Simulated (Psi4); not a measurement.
# GeH4O2 (SMILES [OH][GeH2][OH]) at HF/cc-pVDZ

Aim: the vertical singlet–triplet gap of GeH4O2 at HF/cc-pVDZ, from 2 runs. 

The results are computed with Psi4 1.11.

3 further runs of the same task are left out: 3 set aside as unsound or not needed. Runs told in other sessions of the task aren't counted.

## (1) The structure to begin with

GeH4O2: 7 atoms, total charge 0, spin state singlet. As SMILES, `[OH][GeH2][OH]`. The shape is that of a PBE0-D4/def2-TZVP optimisation. This is one conformer, not always the lowest.

Bond lengths: O1–Ge2 1.776 Å, Ge2–O3 1.773 Å, O1–H4 0.959 Å, Ge2–H5 1.543 Å, Ge2–H6 1.525 Å, O3–H7 0.959 Å. Angles: O1–Ge2–O3 110.8°, O1–Ge2–H5 108.6°, O1–Ge2–H6 106.6°, O3–Ge2–H5 109.7°, O3–Ge2–H6 104.9°, Ge2–O1–H4 113.3°, Ge2–O3–H7 113.6°, H5–Ge2–H6 116.1°.

## (2) Energy and gradient at HF/cc-pVDZ

File job.json:

```json
{
  "schema_name": "qcschema_input",
  "schema_version": 1,
  "molecule": {
    "schema_name": "qcschema_molecule",
    "schema_version": 2,
    "symbols": ["O", "Ge", "O", "H", "H", "H", "H"],
    "geometry": [-2.81814857, -0.78612607, -0.32862337, 0.04440856, 0.71242675, 0.57693339, 2.54621698, -1.5097022, 0.75702429, -3.08951324, -0.79122833, -2.12046168, 0.68672647, 2.75994501, -1.39669658, -0.32597776, 1.63102262, 3.2830212, 3.07193879, -2.1452171, -0.85755772],
    "molecular_charge": 0,
    "molecular_multiplicity": 1,
    "fix_symmetry": "c1",
    "fix_com": true,
    "fix_orientation": true
  },
  "driver": "gradient",
  "model": {
    "method": "hf",
    "basis": "cc-pVDZ"
  },
  "keywords": {
    "reference": "rhf",
    "puream": true,
    "e_convergence": 1e-09,
    "d_convergence": 1e-08,
    "scf_type": "pk"
  }
}
```

Command:

```console
$ psi4 --qcschema job.json -n 1 --memory 2200MB
```

stdout, shortened:

```text
[...]
  Running in c1 symmetry.
[...]
  Nuclear repulsion =  219.679499598505060
[...]
  Multiplicity = 1
[...]
  Nalpha       = 26
  Nbeta        = 26
[...]
    Number of basis functions: 75
[...]
   @RHF iter   1: -2226.89304819834115   -4.23486e+00   1.44550e-02 ADIIS/DIIS
[...]
   @RHF iter  12: -2227.43200115999343   -4.54747e-12   2.76567e-09 DIIS
[...]
    Orbital Energies [Eh]
    ---------------------
    Doubly Occupied:
       1A   -405.319337     2A    -52.219270     3A    -46.308462
       4A    -46.308377     5A    -46.308165     6A    -20.554130
       7A    -20.553112     8A     -7.242678     9A     -5.218764
      10A     -5.218192    11A     -5.217053    12A     -1.693677
      13A     -1.690670    14A     -1.685216    15A     -1.682375
      16A     -1.682183    17A     -1.324347    18A     -1.303960
      19A     -0.758649    20A     -0.661860    21A     -0.625827
      22A     -0.548412    23A     -0.524127    24A     -0.497418
      25A     -0.479323    26A     -0.459303
[...]
  @RHF Final Energy: -2227.43200115999343
   => Energetics <=
    Nuclear Repulsion Energy =            219.6794995985050605
    One-Electron Energy =               -3542.0532283664329043
    Two-Electron Energy =                1094.9417276079345811
    Total Energy =                      -2227.4320011599929785
[...]
 Multipole Moments:
 ------------------------------------------------------------------------------------
     Multipole            Electronic (a.u.)      Nuclear  (a.u.)        Total (a.u.)
 ------------------------------------------------------------------------------------
 L = 1.  Multiply by 2.5417464519 to convert [e a0] to [Debye]
 Dipole X            :          0.5604173           -0.4112045            0.1492128
 Dipole Y            :         -5.4400299            5.8855520            0.4455221
 Dipole Z            :        -21.8338845           20.7973811           -1.0365034
 Magnitude           :                                                    1.1380219
[...]
  -Total Gradient:
     Atom            X                  Y                   Z
    ------   -----------------  -----------------  -----------------
       1       -0.001061994983    -0.002022988117     0.016578728944
       2        0.000803034228    -0.000580748065    -0.005320370992
       3       -0.002642648701     0.003247589637     0.016578534170
       4        0.000130020083     0.001452637770    -0.014292887795
       5        0.000578804109     0.001859363219    -0.002031683783
       6       -0.000308379286    -0.000718527764     0.002378617342
       7        0.002501164549    -0.003237326694    -0.013890937874
[...]
```

The result, in JSON:

```text
{
 "driver": "gradient",
 "model": {
  "method": "hf",
  "basis": "cc-pVDZ"
 },
 "success": true,
 "return_result": [-0.001061994983217518, -0.002022988117111213, 0.01657872894394391, 0.0008030342281428061, -0.0005807480649434593, -0.005320370992343851, -0.0026426487013207073, 0.0032475896368434386, 0.01657853417007693, 0.00013002008321712222, 0.00145263777033002, -0.014292887794767117, 0.0005788041092214327, 0.001859363218910004, -0.0020316837830907652, -0.00030837928628549977, -0.0007185277637155596, 0.002378617342492534, 0.0025011645491693213, -0.0032373266938946488, -0.0138909378735807],
 "properties": {
  "calcinfo_nbasis": 75,
  "calcinfo_nmo": 75,
  "calcinfo_nalpha": 26,
  "calcinfo_nbeta": 26,
  "calcinfo_natom": 7,
  "nuclear_repulsion_energy": 219.67949959850506,
  "return_energy": -2227.4320011599934,
  "return_gradient": [-0.001061994983217518, -0.002022988117111213, 0.01657872894394391, 0.0008030342281428061, -0.0005807480649434593, -0.005320370992343851, -0.0026426487013207073, 0.0032475896368434386, 0.01657853417007693, 0.00013002008321712222, 0.00145263777033002, -0.014292887794767117, 0.0005788041092214327, 0.001859363218910004, -0.0020316837830907652, -0.00030837928628549977, -0.0007185277637155596, 0.002378617342492534, 0.0025011645491693213, -0.0032373266938946488, -0.0138909378735807],
  "scf_one_electron_energy": -3542.053228366433,
  "scf_two_electron_energy": 1094.9417276079346,
  "scf_dipole_moment": [0.1492127550567931, 0.44552212183748097, -1.0365034410449532],
  "scf_total_energy": -2227.4320011599934,
  "scf_total_gradient": [-0.001061994983217518, -0.002022988117111213, 0.01657872894394391, 0.0008030342281428061, -0.0005807480649434593, -0.005320370992343851, -0.0026426487013207073, 0.0032475896368434386, 0.01657853417007693, 0.00013002008321712222, 0.00145263777033002, -0.014292887794767117, 0.0005788041092214327, 0.001859363218910004, -0.0020316837830907652, -0.00030837928628549977, -0.0007185277637155596, 0.002378617342492534, 0.0025011645491693213, -0.0032373266938946488, -0.0138909378735807],
  "scf_iterations": 12
 }
}
```

Run time: 19 s. Hardware: 1 thread of AMD EPYC 9R45 (Zen 5), shared host; peak memory 0.45 GiB.

## (3) The triplet, same level

File calc.py:

```python
import psi4

psi4.set_memory(2200000000)
psi4.set_num_threads(1)
psi4.set_output_file('run.log', False)

molecule = psi4.geometry("""
0 3
O     -1.491300    -0.416000    -0.173900
Ge     0.023500     0.377000     0.305300
O      1.347400    -0.798900     0.400600
H     -1.634900    -0.418700    -1.122100
H      0.363400     1.460500    -0.739100
H     -0.172500     0.863100     1.737300
H      1.625600    -1.135200    -0.453800
units angstrom
symmetry c1
no_reorient
no_com
""")

psi4.set_options({
    'reference': 'uhf',
    'puream': True,
    'e_convergence': 1e-09,
    'd_convergence': 1e-08,
    'scf_type': 'pk',
    'maxiter': 100,
})

e, wfn = psi4.gradient("scf/cc-pVDZ", return_wfn=True)
psi4.oeprop(wfn, "LOWDIN_CHARGES", "WIBERG_LOWDIN_INDICES", "QUADRUPOLE", title="SCF")
print('gradient / Eh bohr^-1')
print(e.np.round(6))
print(f'energy = {wfn.energy():.10f} Eh')
for k, v in sorted(psi4.core.scalar_variables().items()):
    print(f'{k:45s} {v:18.10f}')
```

Command:

```console
$ python calc.py
```

run.log, shortened:

```text
[...]
  Running in c1 symmetry.
[...]
  Nuclear repulsion =  219.679499594560724
[...]
  Multiplicity = 3
[...]
  Nalpha       = 27
  Nbeta        = 25
[...]
    Number of basis functions: 75
[...]
   @UHF iter   1: -2226.47590405437131   -3.81772e+00   1.48775e-02 ADIIS/DIIS
[...]
   @UHF iter  26: -2227.18356719474514   -4.09273e-12   7.18534e-09 DIIS
[...]
   @S^2 Observed:                2.007591818E+00
[...]
  @UHF Final Energy: -2227.18356719474514
   => Energetics <=
    Nuclear Repulsion Energy =            219.6794995945607241
    One-Electron Energy =               -3539.8781373115507449
    Two-Electron Energy =                1093.0150705222449687
    Total Energy =                      -2227.1835671947451374
  UHF NO Occupations:
  HONO-2 :   25  A 1.9979145
  HONO-1 :   26  A 1.0000000
  HONO-0 :   27  A 1.0000000
  LUNO+0 :   28  A 0.0020855
  LUNO+1 :   29  A 0.0006546
[...]
  -Total Gradient:
     Atom            X                  Y                   Z
    ------   -----------------  -----------------  -----------------
       1        0.006625478125    -0.001810508037     0.007833578646
       2        0.082524599387    -0.070793167806     0.025308542648
       3       -0.056413197775     0.037991212062    -0.102489607448
       4       -0.003394897337     0.002235184925    -0.012875555928
       5        0.000067701191    -0.003324114759    -0.009763430647
       6       -0.002120699884     0.000726895844     0.002197439733
       7       -0.027288983711     0.034974497705     0.089789032987
[...]
 Multipole Moments:
 ------------------------------------------------------------------------------------
     Multipole            Electronic (a.u.)      Nuclear  (a.u.)        Total (a.u.)
 ------------------------------------------------------------------------------------
 L = 1.  Multiply by 2.5417464519 to convert [e a0] to [Debye]
 Dipole X            :          0.5848229           -0.4112044            0.1736185
 Dipole Y            :         -5.3131850            5.8855520            0.5723671
 Dipole Z            :        -20.8428680           20.7973809           -0.0454872
 Magnitude           :                                                    0.5998471
 L = 2.  Multiply by 1.3450342976 to convert [e a0^2] to [Debye ang]
 Quadrupole XX       :       -160.9466393          135.0243209          -25.9223184
 Quadrupole XY       :         15.4302367          -14.7982785            0.6319582
[...]
```

On the terminal:

```text
gradient / Eh bohr^-1
[[ 6.6250e-03 -1.8110e-03  7.8340e-03]
 [ 8.2525e-02 -7.0793e-02  2.5309e-02]
 [-5.6413e-02  3.7991e-02 -1.0249e-01]
 [-3.3950e-03  2.2350e-03 -1.2876e-02]
 [ 6.8000e-05 -3.3240e-03 -9.7630e-03]
 [-2.1210e-03  7.2700e-04  2.1970e-03]
 [-2.7289e-02  3.4974e-02  8.9789e-02]]
energy = -2227.1835671947 Eh
CURRENT ENERGY                                  -2227.1835671947
CURRENT REFERENCE ENERGY                        -2227.1835671947
DD SOLVATION ENERGY                                 0.0000000000
HF KINETIC ENERGY                                2227.0392790227
HF POTENTIAL ENERGY                             -4454.2228462175
HF TOTAL ENERGY                                 -2227.1835671947
HF VIRIAL RATIO                                     2.0000647892
NUCLEAR REPULSION ENERGY                          219.6794995946
ONE-ELECTRON ENERGY                             -3539.8781373116
PCM POLARIZATION ENERGY                             0.0000000000
PE ENERGY                                           0.0000000000
SCF ITERATION ENERGY                            -2227.1835671947
SCF ITERATIONS                                     26.0000000000
SCF TOTAL ENERGY                                -2227.1835671947
TWO-ELECTRON ENERGY                              1093.0150705222
```

It took 19 s on 1 thread of AMD EPYC 9R45 (Zen 5), shared host; peak memory 0.45 GiB.

## (4) Outcome

At HF/cc-pVDZ:

| quantity | value |
| --- | --- |
| singlet: total energy | -2227.43200 Eh |
| singlet: dipole moment | 2.89 D |
| singlet: HOMO energy | -12.50 eV |
| singlet: LUMO energy | 4.13 eV |
| singlet: HOMO–LUMO gap | 16.63 eV |
| singlet: largest force on an atom | 0.879 eV/Å |
| triplet: total energy | -2227.18357 Eh |
| triplet: dipole moment | 1.52 D |
| triplet: HOMO energy (highest over α and β) | -3.85 eV |
| triplet: LUMO energy (lowest over α and β) | -0.26 eV |
| triplet: ⟨S²⟩ | 2.008 |
| triplet: largest force on an atom | 6.325 eV/Å |
| vertical energy of the triplet above the singlet | 6.760 eV |

**Reading.** At this shape the triplet lies 6.76 eV (156 kcal/mol) above the singlet. The largest force (singlet) is 0.88 eV/Å: the shape isn't a stationary point for this species at this level. With no_com the log's rotational constants are taken about the origin, not the centre of mass, so they aren't the molecule's.
